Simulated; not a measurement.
# SrAlGe: a trial structure relaxed, part 2 of 2

Where does SrAlGe go from the start given, CrCoGe type (P6_3/mmc, No. 194)?

DFT PBE, scalar-relativistic, plane waves, PAW.

### Step 5. Results

The summary covers parts 1 to 2. Changes of volume or cell count from the first structure of part 1.

Formation energies count from the elements, computed with the same settings in runs not shown here.

```
                          quantity                                                                       value
                              cell  a = 5.247 Å, b = 5.247 Å, c = 6.329 Å, α = 90.00°, β = 90.00°, γ = 120.00°
                       space group                                                          P6_3/mmc (No. 194)
                            volume                                                               25.16 Å³/atom
                   gap on the mesh                                                                none (metal)
formation energy from the elements                                                              -0.089 eV/atom
```

What this shows: The space group stayed P6_3/mmc, and from the first guess the volume went from 25.05 to 25.16 Å³/atom. With -0.09 eV/atom it lies under the elements, which doesn't yet make it stable against other compounds of them.

Time and hardware: 3 timed runs behind this (inputs of 6 atoms) needed 7.5 s to 2.2 min of wall time each, on one thread of Arm Neoverse V1. Of these: PBE single point, 7.5 s; PBE cell relaxation, 2.2 min. This isn't a like-for-like benchmark. The hosts were shared, so the times are rough. The program was a development build.
